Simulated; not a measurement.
# Co2NiS4 (Fd-3m): energies of magnetic orders

Computed with an electronic-structure code (DFT PBE, scalar-relativistic, plane waves, PAW, unless a step's input says otherwise).

### 1 The starting structure

It takes space group Fd-3m (No. 227, cubic). Conventional cell: a = 9.342 Å, b = 9.342 Å, c = 9.342 Å, α = 90.00°, β = 90.00°, γ = 90.00°. Co (site symmetry -3m) has 6 S at 2.25 Å as nearest neighbours. Around Ni (site symmetry -43m) lie 4 S at 2.17 Å. Around S (site symmetry 3m) lie 1 Ni at 2.17 Å and 3 Co at 2.25 Å.

Structure file:

```
Co Ni S
1.0
     0.00000    4.67080    4.67080
     4.67080    0.00000    4.67080
     4.67080    4.67080    0.00000
Co Ni S
4 2 8
Direct
  0.12500 0.62500 0.12500
  0.12500 0.12500 0.62500
  0.12500 0.12500 0.12500
  0.62500 0.12500 0.12500
  0.75000 0.75000 0.75000
  0.50000 0.50000 0.50000
  0.88432 0.34705 0.88432
  0.36568 0.36568 0.90295
  0.36568 0.36568 0.36568
  0.90295 0.36568 0.36568
  0.88432 0.88432 0.88432
  0.34705 0.88432 0.88432
  0.36568 0.90295 0.36568
  0.88432 0.88432 0.34705
```

This cell comes from an earlier session at PBE: 14.557 Å³/atom at 0.03 GPa, on a 6×6×6 mesh.

### 2 Ferrimagnetic, in the primitive chemical cell

input.yaml reads:

```yaml
crystal:
  lattice:
    - [0.0, 4.6708023544, 4.6708023544]
    - [4.6708023544, 0.0, 4.6708023544]
    - [4.6708023544, 4.6708023544, 0.0]
  atoms:
    - { symbol: Co, position: [0.125, 0.625, 0.125], spin: 4.0 }
    - { symbol: Co, position: [0.125, 0.125, 0.625], spin: 4.0 }
    - { symbol: Co, position: [0.125, 0.125, 0.125], spin: 4.0 }
    - { symbol: Co, position: [0.625, 0.125, 0.125], spin: 4.0 }
    - { symbol: Ni, position: [0.75, 0.75, 0.75], spin: -2.0 }
    - { symbol: Ni, position: [0.5, 0.5, 0.5], spin: -2.0 }
    - { symbol: S, position: [0.8843156611, 0.3470530166, 0.8843156611] }
    - { symbol: S, position: [0.3656843389, 0.3656843389, 0.9029469834] }
    - { symbol: S, position: [0.3656843389, 0.3656843389, 0.3656843389] }
    - { symbol: S, position: [0.9029469834, 0.3656843389, 0.3656843389] }
    - { symbol: S, position: [0.8843156611, 0.8843156611, 0.8843156611] }
    - { symbol: S, position: [0.3470530166, 0.8843156611, 0.8843156611] }
    - { symbol: S, position: [0.3656843389, 0.9029469834, 0.3656843389] }
    - { symbol: S, position: [0.8843156611, 0.8843156611, 0.3470530166] }
basis:
  ecutwfc: 420
  ecutrho_ratio: 4
kpoints:
  mp_grid: { grid: [6, 6, 6] }
hamiltonian:
  xc: pbe
scf:
  occupations: { method: gaussian, width: 0.05 }
  lower_state_search: "off"
output:
  forces: true
  stress: true
  eigenvalues: true
  populations: true
magnetization:
  spin_polarized: true
```

Launch:

```
dft run input.yaml --threads 4 --pin off --max-ram 10240MiB --backend cpu --events-out ev --progress --plain --runs-dir out
```

Q: Estimate wall time and peak memory on 4 threads of Intel Xeon at 2.50GHz (Skylake/Cascade Lake), shared host.

About 61 s, with a peak of 1.1 GiB.
